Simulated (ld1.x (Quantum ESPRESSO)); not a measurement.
# An ultrasoft potential for beryllium, from input to tests

Do these settings give a usable potential? It is generated, then checked for transferability, scattering, ghosts and hardness.

Method: ld1.x (Quantum ESPRESSO) 7.5, PBE, scalar-relativistic.

### Step 1. Settings

The settings as typed:

```json
{
  "element": "beryllium (Be, Z = 4)",
  "type": "ultrasoft",
  "frozen core": "none",
  "valence charge": "4",
  "reference configuration": "1s2 2s2 2p0",
  "partial waves": "1s (bound): rcut 0.65, rcutus 0.70 bohr; 2s (bound): rcut 0.65, rcutus 0.70 bohr; 2p (bound, empty): rcut 3.45, rcutus 4.10 bohr; 2p channel at 3.5 Ry: rcut 3.45, rcutus 4.10 bohr; 3d channel at 0.35 Ry: rcut 3.40, rcutus 3.80 bohr",
  "local potential": "all-electron potential smoothed inside 2.35 bohr (lloc = -1)",
  "core correction": "not asked for",
  "augmentation charge": "PSQ, inside the norm-conserving radii"
}
```

The outer shells as boxes (Hund's rule for the drawing; the calculation is spin-unpolarised):

```
1s [↑↓]
2s [↑↓]
2p [  ][  ][  ]
```

### Step 2. Generating the potential

Input file Be.in:

```
 &input
   title='Be', zed=4., rel=1, dft='PBE', iswitch=3,
   config='[He] 2s2 2p0 3d-2',
   nld=3, rlderiv=4.45, eminld=-10.0, emaxld=5.0, deld=0.04
 /
 &inputp
   pseudotype=3, tm=.true., lloc=-1, rcloc=2.35,
   nlcc=.false.,
   which_augfun='PSQ', rmatch_augfun_nc=.true.,
   file_pseudopw='Be.UPF', file_wfcaegen='ae.wfc', file_wfcncgen='nc.wfc', file_beta='beta', file_chi='chi', file_wfcusgen='us.wfc'
 /
5
1S  1  0   2.00   0.00  0.65  0.70  0.0
2S  2  0   2.00   0.00  0.65  0.70  0.0
2P  2  1   0.00   0.00  3.45  4.10  0.0
2P  2  1   0.00   3.50  3.45  4.10  0.0
3D  3  2  -2.00   0.35  3.40  3.80  0.0
 &test
   configts(1)='1s2 2s2 2p0'
 /
```

Command:

```sh
$ ld1.x < Be.in > Be.out
```

The output, Be.out (without the banner and most projector matrices):

```text
     Program LD1 v.7.5

     !!!!!!!!!!!!!!!!!!! WARNING !!!!!!!!!!!!!!!!!!!!!!!
     Message from routine ld1_readin:
     US requires at least two energies per channel 3D
     !!!!!!!!!!!!!!!!!!!!!!!!!!!!!!!!!!!!!!!!!!!!!!!!!!!
     --------------------------- All-electron run ----------------------------

     Be
     scalar relativistic calculation

     atomic number is  4.00
     dft =PBE   lsd =0 sic =0 latt =0  beta=0.20 tr2=1.0E-14
     Exchange-correlation= PBE
                           (   1   4   3   4   0   0   0)
     mesh =1041 r(mesh) = 100.85720 a.u. xmin = -7.00 dx = 0.01250
     1 Ry =  13.60569312 eV, c = 137.03599908

     n l     nl                  e(Ry)          e(Ha)          e(eV)
     1 0     1S 1( 2.00)        -7.8065        -3.9033      -106.2130
     2 0     2S 1( 2.00)        -0.4123        -0.2062        -5.6098
     2 1     2P 1( 0.00)        -0.1484        -0.0742        -2.0185

     final scf error:  1.4E-15 reached in  21 iterations

     Etot =     -29.265949 Ry,     -14.632974 Ha,    -398.183517 eV

     Ekin =      29.133169 Ry,      14.566584 Ha,     396.376956 eV
     Encl =     -67.300390 Ry,     -33.650195 Ha,    -915.668456 eV
     Eh   =      14.340977 Ry,       7.170488 Ha,     195.118930 eV
     Exc  =      -5.439704 Ry,      -2.719852 Ha,     -74.010946 eV

     normalization and overlap integrals

     s(1S/1S) =  1.000000  <r> =   0.4208  <r2> =    0.2416  r(max) =   0.2661
     s(2S/2S) =  1.000000  <r> =   2.6034  <r2> =    8.1460  r(max) =   2.0415
     s(2P/2P) =  1.000000  <r> =   3.2186  <r2> =   13.2412  r(max) =   2.2846

     ------------------------ End of All-electron run ------------------------

     --------------------- Generating US pseudopotential ---------------------

      Generating local potential from pseudized AE potential:
      Matching radius rcloc =   2.3500

      Local pseudo, rcloc= 2.372 Estimated cut-off energy=     4.21 Ry
      Wfc-us  1S rcutus= 0.697  Estimated cut-off energy=   102.51 Ry
      Wfc-us  2S rcutus= 0.697  Estimated cut-off energy=   207.72 Ry
      Wfc-us  2P rcutus= 4.111  Estimated cut-off energy=     4.69 Ry
      Wfc-us  2P rcutus= 4.111  Estimated cut-off energy=     4.77 Ry
      Wfc-us  3D rcutus= 3.814  Estimated cut-off energy=     7.42 Ry

     Q pseudized with Bessel functions
     Expected ecutrho=     812.4131 due to l1=  0   l2=  2

     ------------------- End of pseudopotential generation -------------------

     [... the all-electron block is printed once more ...]


     Computing logarithmic derivative in   4.45923

       Warning: n=1, l=0 expected 0 nodes, found 1
       Setting wfc to zero for this iteration
       (This warning will only be printed once per wavefunction)

     Computing logarithmic derivative in   4.45923
     Computing the partial wave expansion
     R is outside the sphere for l=    0 j= 0.00
     R is outside the sphere for l=    0 j= 0.00
     R is outside the sphere for l=    1 j= 0.00
     R is outside the sphere for l=    1 j= 0.00
     R is outside the sphere for l=    2 j= 0.00

     ---------------------- Testing the pseudopotential ----------------------

     Be
     scalar relativistic calculation

     atomic number is  4.00   valence charge is  4.00
     dft =PBE   lsd =0 sic =0 latt =0  beta=0.20 tr2=1.0E-14
     mesh =1041 r(mesh) = 100.85720 xmin = -7.00 dx = 0.01250

     n l     nl             e AE (Ry)        e PS (Ry)    De AE-PS (Ry)
     1 0     1S   1( 2.00)       -7.80651       -7.80645       -0.00007
     2 0     2S   1( 2.00)       -0.41231       -0.41231       -0.00000
     2 1     2P   1( 0.00)       -0.14836       -0.14835       -0.00000

     eps = 9.3E-15  iter =  5

     Etot =     -29.265949 Ry,     -14.632974 Ha,    -398.183517 eV
     Etotps =   -28.934719 Ry,     -14.467360 Ha,    -393.676908 eV

     Ekin =      14.490727 Ry,       7.245363 Ha,     197.156384 eV
     Encl =     -28.245591 Ry,     -14.122795 Ha,    -384.300842 eV
     Ehrt =      13.966813 Ry,       6.983407 Ha,     190.028173 eV
     Ecxc =      -5.220059 Ry,      -2.610029 Ha,     -71.022521 eV
     Epseu=     -23.926609 Ry,     -11.963305 Ha,    -325.538102 eV

     ---------------------- End of pseudopotential test ----------------------
```

It took 1.9 s on 1 thread of AMD EPYC 9R45, shared host. (Generation and the later configuration tests together.)

Partial waves on a coarse radial grid (AE all-electron, PS pseudo):

```csv
r (bohr),2p AE,2p PS,2s AE,2s PS
0.205,0.0437,0.0078,-0.2527,-0.2525
0.410,0.1258,0.0305,-0.1604,-0.1784
0.615,0.2121,0.0667,0.0192,0.0189
0.820,0.2904,0.1137,0.1982,0.1982
1.025,0.3567,0.1685,0.3478,0.3478
1.230,0.4121,0.2274,0.4635,0.4635
1.435,0.4573,0.2868,0.5472,0.5472
1.640,0.4911,0.3430,0.6010,0.6010
1.845,0.5141,0.3931,0.6294,0.6294
2.050,0.5274,0.4346,0.6374,0.6374
2.255,0.5323,0.4660,0.6296,0.6296
2.460,0.5303,0.4865,0.6101,0.6101
2.665,0.5226,0.4965,0.5823,0.5823
2.870,0.5105,0.4968,0.5490,0.5490
3.075,0.4950,0.4891,0.5126,0.5126
3.280,0.4770,0.4753,0.4748,0.4748
3.485,0.4574,0.4573,0.4369,0.4369
3.690,0.4369,0.4370,0.3998,0.3998
3.895,0.4158,0.4159,0.3643,0.3643
4.100,0.3946,0.3946,0.3307,0.3307
4.305,0.3737,0.3737,0.2992,0.2992
4.510,0.3531,0.3531,0.2700,0.2700
4.715,0.3331,0.3331,0.2431,0.2431
4.920,0.3136,0.3136,0.2185,0.2185
5.125,0.2949,0.2949,0.1960,0.1960
5.330,0.2768,0.2768,0.1754,0.1754
```

### Step 3. Transferability test

Input file Be.test.in:

```
 &input
   title='Be', zed=4., rel=1, dft='PBE', iswitch=2,
   config='[He] 2s2 2p0 3d-2'
 /
 &test
   file_pseudo='Be.UPF', nconf=8,
   configts(1)='1s2 2s2 2p0',
   configts(2)='1s2 2s1 2p0',
   configts(3)='1s2 2s0 2p0',
   configts(4)='1s2 2s1.5 2p0',
   configts(5)='1s2 2s0 2p2',
   configts(6)='1s1 2s2 2p0',
   configts(7)='1s2 2s0 2p1',
   configts(8)='1s2 2s1 2p1'
 /
```

Command:

```sh
$ ld1.x < Be.test.in > Be.test.out
```

Be.test.out, the pseudopotential blocks, each with the warnings that came before it:

```text
     Warning: n=1, l=0 expected 0 nodes, found 1
     ---------------------- Testing the pseudopotential ----------------------

     Be
     scalar relativistic calculation

     atomic number is  4.00   valence charge is  4.00
     dft =PBE   lsd =0 sic =0 latt =0  beta=0.20 tr2=1.0E-14
     mesh =1041 r(mesh) = 100.85720 xmin = -7.00 dx = 0.01250

     n l     nl             e AE (Ry)        e PS (Ry)    De AE-PS (Ry)
     1 0     1S   1( 2.00)       -7.80651       -7.80645       -0.00007
     2 0     2S   1( 2.00)       -0.41231       -0.41231       -0.00000
     2 1     2P   1( 0.00)       -0.14836       -0.14835       -0.00000

     eps = 9.3E-15  iter =  5

     Etot =     -29.265949 Ry,     -14.632974 Ha,    -398.183517 eV
     Etotps =   -28.934719 Ry,     -14.467360 Ha,    -393.676908 eV

     Ekin =      14.490727 Ry,       7.245363 Ha,     197.156384 eV
     Encl =     -28.245591 Ry,     -14.122795 Ha,    -384.300842 eV
     Ehrt =      13.966813 Ry,       6.983407 Ha,     190.028173 eV
     Ecxc =      -5.220059 Ry,      -2.610029 Ha,     -71.022521 eV
     Epseu=     -23.926609 Ry,     -11.963305 Ha,    -325.538102 eV

     ---------------------- End of pseudopotential test ----------------------

     ---------------------- Testing the pseudopotential ----------------------

     Be
     [...]
     n l     nl             e AE (Ry)        e PS (Ry)    De AE-PS (Ry)
     1 0     1S   1( 2.00)       -8.65727       -8.65575       -0.00152
     2 0     2S   1( 1.00)       -1.00697       -1.00697       -0.00000
     2 1     2P   1( 0.00)       -0.71855       -0.70932       -0.00923  !

     eps = 8.2E-15  iter =  9

     Etot =     -28.563987 Ry,     -14.281994 Ha,    -388.632846 eV
     Etotps =   -28.232742 Ry,     -14.116371 Ha,    -384.126023 eV
     dEtot_ae =       0.701961 Ry
     dEtot_ps =       0.701977 Ry,   Delta E=      -0.000016 Ry

     [...]
     ---------------------- End of pseudopotential test ----------------------

     Warning: n=2, l=1 expected 0 nodes, found 1
     ---------------------- Testing the pseudopotential ----------------------

     Be
     [...]
     n l     nl             e AE (Ry)        e PS (Ry)    De AE-PS (Ry)
     1 0     1S   1( 2.00)       -9.72259       -9.71638       -0.00621  !
     2 0     2S   1( 0.00)       -1.53571       -1.53482       -0.00089
     2 1     2P   1( 0.00)       -1.27415       -1.30040        0.02625  !

     eps = 4.5E-15  iter =  4

     Etot =     -27.244797 Ry,     -13.622399 Ha,    -370.684353 eV
     Etotps =   -26.913789 Ry,     -13.456895 Ha,    -366.180756 eV
     dEtot_ae =       2.021151 Ry
     dEtot_ps =       2.020930 Ry,   Delta E=       0.000221 Ry

     [...]
     ---------------------- End of pseudopotential test ----------------------

     ---------------------- Testing the pseudopotential ----------------------

     Be
     [...]
     n l     nl             e AE (Ry)        e PS (Ry)    De AE-PS (Ry)
     1 0     1S   1( 2.00)       -8.20191       -8.20136       -0.00055
     2 0     2S   1( 1.50)       -0.69809       -0.69811        0.00002
     2 1     2P   1( 0.00)       -0.41669       -0.41402       -0.00267

     eps = 1.6E-15  iter =  9

     Etot =     -28.989532 Ry,     -14.494766 Ha,    -394.422676 eV
     Etotps =   -28.658296 Ry,     -14.329148 Ha,    -389.915980 eV
     dEtot_ae =       0.276417 Ry
     dEtot_ps =       0.276423 Ry,   Delta E=      -0.000006 Ry

     [...]
     ---------------------- End of pseudopotential test ----------------------

     ---------------------- Testing the pseudopotential ----------------------

     Be
     [...]
     n l     nl             e AE (Ry)        e PS (Ry)    De AE-PS (Ry)
     1 0     1S   1( 2.00)       -8.00017       -8.03021        0.03004  !
     2 0     2S   1( 0.00)       -0.48384       -0.48953        0.00569  !
     2 1     2P   1( 2.00)       -0.21601       -0.21753        0.00152

     eps = 9.2E-16  iter = 16

     Etot =     -28.732990 Ry,     -14.366495 Ha,    -390.932240 eV
     Etotps =   -28.397576 Ry,     -14.198788 Ha,    -386.368708 eV
     dEtot_ae =       0.532959 Ry
     dEtot_ps =       0.537143 Ry,   Delta E=      -0.004184 Ry

     [...]
     ---------------------- End of pseudopotential test ----------------------

     ---------------------- Testing the pseudopotential ----------------------

     Be
     [...]
     n l     nl             e AE (Ry)        e PS (Ry)    De AE-PS (Ry)
     1 0     1S   1( 1.00)      -11.12149      -11.01894       -0.10256  !
     2 0     2S   1( 2.00)       -1.32596       -1.32118       -0.00478
     2 1     2P   1( 0.00)       -1.03401       -1.06023        0.02621  !

     eps = 8.6E-15  iter = 12

     Etot =     -19.837384 Ry,      -9.918692 Ha,    -269.901353 eV
     Etotps =   -19.549927 Ry,      -9.774963 Ha,    -265.990305 eV
     dEtot_ae =       9.428565 Ry
     dEtot_ps =       9.384792 Ry,   Delta E=       0.043773 Ry

     [...]
     ---------------------- End of pseudopotential test ----------------------

     ---------------------- Testing the pseudopotential ----------------------

     Be
     [...]
     n l     nl             e AE (Ry)        e PS (Ry)    De AE-PS (Ry)
     1 0     1S   1( 2.00)       -8.69537       -8.74004        0.04466  !
     2 0     2S   1( 0.00)       -1.01051       -1.02773        0.01722  !
     2 1     2P   1( 1.00)       -0.72432       -0.73204        0.00772  !

     eps = 2.5E-16  iter = 18

     Etot =     -28.276661 Ry,     -14.138331 Ha,    -384.723579 eV
     Etotps =   -27.936105 Ry,     -13.968053 Ha,    -380.090078 eV
     dEtot_ae =       0.989287 Ry
     dEtot_ps =       0.998614 Ry,   Delta E=      -0.009326 Ry

     [...]
     ---------------------- End of pseudopotential test ----------------------

     ---------------------- Testing the pseudopotential ----------------------

     Be
     [...]
     n l     nl             e AE (Ry)        e PS (Ry)    De AE-PS (Ry)
     1 0     1S   1( 2.00)       -7.91087       -7.92701        0.01614  !
     2 0     2S   1( 1.00)       -0.45311       -0.45607        0.00296
     2 1     2P   1( 1.00)       -0.18631       -0.18718        0.00087

     eps = 4.0E-15  iter = 10

     Etot =     -29.000445 Ry,     -14.500222 Ha,    -394.571149 eV
     Etotps =   -28.668151 Ry,     -14.334075 Ha,    -390.050059 eV
     dEtot_ae =       0.265504 Ry
     dEtot_ps =       0.266569 Ry,   Delta E=      -0.001064 Ry

     [...]
     ---------------------- End of pseudopotential test ----------------------
```

Energies count from the reference configuration 1s2 2s2 2p0; the error is all-electron less pseudo. A star marks tests that logged a warning.

```csv
valence configuration,charge,ΔE all-electron (eV),error AE − PS (meV)
1s2 2s1 2p0,+1,9.551,-0.2
1s2 2s0 2p0 *,+2,27.499,+3.0
1s2 2s1.5 2p0,+0.5,3.761,-0.1
1s2 2s0 2p2,0,7.251,-57
1s1 2s2 2p0,+1,128.282,+596
1s2 2s0 2p1,+1,13.460,-127
1s2 2s1 2p1,0,3.612,-14
```

### Step 4. Does it scatter like the atom?

Taken from the files of the generation run. The phase is arctan(r·u′/u) with u = r·R, unwrapped, with energies in Ry. A pole is an energy at which the radial function vanishes at the test radius. The pseudo phase is shifted by a multiple of π to meet the all-electron one at the reference energy. Levels narrower than the energy grid can be missing from the poles. The last column is the largest difference on the grid between −1 and +1 Ry.

| channel | radius (bohr) | reference (Ry) | poles AE | poles PS | window around the reference with phases within 0.05 rad (Ry) | largest difference near zero (rad) |
| --- | --- | --- | --- | --- | --- | --- |
| s | 4.46 | -0.41 | -0.30, 1.57, 4.59 | -0.30, 1.58, 4.64 | below 2.8 | 0.006 |
| p | 4.46 | -0.15 | 0.01, 1.61, 4.25 | 0.01, 1.69, 4.31 | below 2.4 | 0.026 |
| d | 4.46 | 0.35 | 1.02, 3.22 | 1.03, 3.32 | below 1.7 | 0.002 |

Phases (rad) along the scan:

```csv
E (Ry),p AE,p PS,s AE,s PS
-10.00,1.500,1.500,1.499,1.499
-9.52,1.498,1.498,1.497,1.497
-9.04,1.496,1.496,1.495,1.495
-8.56,1.494,1.494,1.493,1.493
-8.08,1.491,1.491,1.491,1.491
-7.60,1.489,1.489,1.488,1.488
-7.12,1.486,1.486,1.486,1.486
-6.64,1.483,1.483,1.482,1.482
-6.16,1.480,1.480,1.479,1.479
-5.68,1.476,1.476,1.475,1.475
-5.20,1.472,1.471,1.470,1.470
-4.72,1.466,1.466,1.465,1.465
-4.24,1.461,1.460,1.459,1.459
-3.76,1.454,1.453,1.452,1.452
-3.28,1.445,1.445,1.442,1.442
-2.80,1.434,1.434,1.431,1.431
-2.32,1.420,1.419,1.415,1.415
-1.84,1.400,1.399,1.393,1.393
-1.36,1.369,1.368,1.356,1.356
-0.88,1.309,1.307,1.266,1.266
-0.40,1.071,1.066,-1.245,-1.245
0.08,-1.660,-1.666,-1.898,-1.898
0.56,-2.325,-2.351,-3.300,-3.293
1.04,-4.442,-4.418,-4.530,-4.529
1.52,-4.688,-4.670,-4.701,-4.700
2.00,-4.808,-4.785,-4.801,-4.798
2.48,-5.040,-4.979,-4.962,-4.954
2.96,-7.263,-7.184,-6.458,-6.297
3.44,-7.721,-7.721,-7.646,-7.633
3.92,-7.815,-7.813,-7.778,-7.773
4.40,-7.869,-7.862,-7.837,-7.832
4.88,-7.923,-7.903,-7.880,-7.875
```

### Step 5. Cutoff and ghost test in a Bessel basis

This step uses the generator's waves and projectors in a separate script. Basis: spherical Bessel functions vanishing at 20 bohr, q² up to the cutoff; potential fixed at the reference.

All-electron valence levels (Ry): 1s -7.8065, 2s -0.4123, 2p -0.1484. The lowest levels of each channel (Ry) by cutoff; the last column sums, over occupied levels, occupation times the distance from the level at 400 Ry. A positive value at high cutoff is not a bound level.

```csv
cutoff (Ry),s #1,s #2,p #1,d #1,f #1,Σ f·Δε (mRy)
8,-4.2551,-0.1938,-0.1484,0.0653,0.1138,7539.9
15,-5.6752,-0.2537,-0.1484,0.0653,0.1138,4580.0
30,-7.0490,-0.3145,-0.1484,0.0653,0.1138,1710.7
45,-7.5311,-0.3481,-0.1484,0.0653,0.1138,679.2
70,-7.7627,-0.3825,-0.1484,0.0653,0.1138,147.1
100,-7.8029,-0.4016,-0.1484,0.0653,0.1138,28.7
140,-7.8059,-0.4107,-0.1484,0.0653,0.1138,4.5
160,-7.8060,-0.4118,-0.1484,0.0653,0.1138,2.1
180,-7.8062,-0.4122,-0.1484,0.0653,0.1138,0.9
230,-7.8065,-0.4123,-0.1484,0.0653,0.1138,0.2
400,-7.8065,-0.4123,-0.1484,0.0653,0.1138,0.0
```

The sum stays within 10 mRy from 140 Ry and within 1 mRy from 180 Ry. The sum leaves out empty levels, which can need more. Ghost test: no level below the all-electron spectrum of its channel (s, p, d, f tested).

### Step 6. Outcome

| quantity | value |
| --- | --- |
| cutoffs for 10 and 1 mRy, occupied levels | 140 Ry and 180 Ry |
| bound ghosts | none found |
| largest test error (AE − PS) | +596 meV, for 1s1 2s2 2p0 |
| largest phase difference near zero energy, channels read | 0.026 rad |
| lowest eigenvalue of the overlap (Bessel basis) | 0.161 (p) |
| density cutoff estimated by the generator | 812 Ry |

By total energies transferability is poor: the largest error is 596 meV on 128.3 eV, for 1s1 2s2 2p0. That test lies far up in energy; among those under 40 eV, nearer to bonding, the largest error is 127 meV. It counts as very hard, with 140 Ry needed at the looser tolerance. The slowest occupied level is 2s: taken alone it needs 160 Ry to come within 1 mRy, against 120 Ry for 1s. The Bessel-basis test finds no level below the valence levels. Near zero energy the phases of the channels with partial waves agree within 0.026 rad.
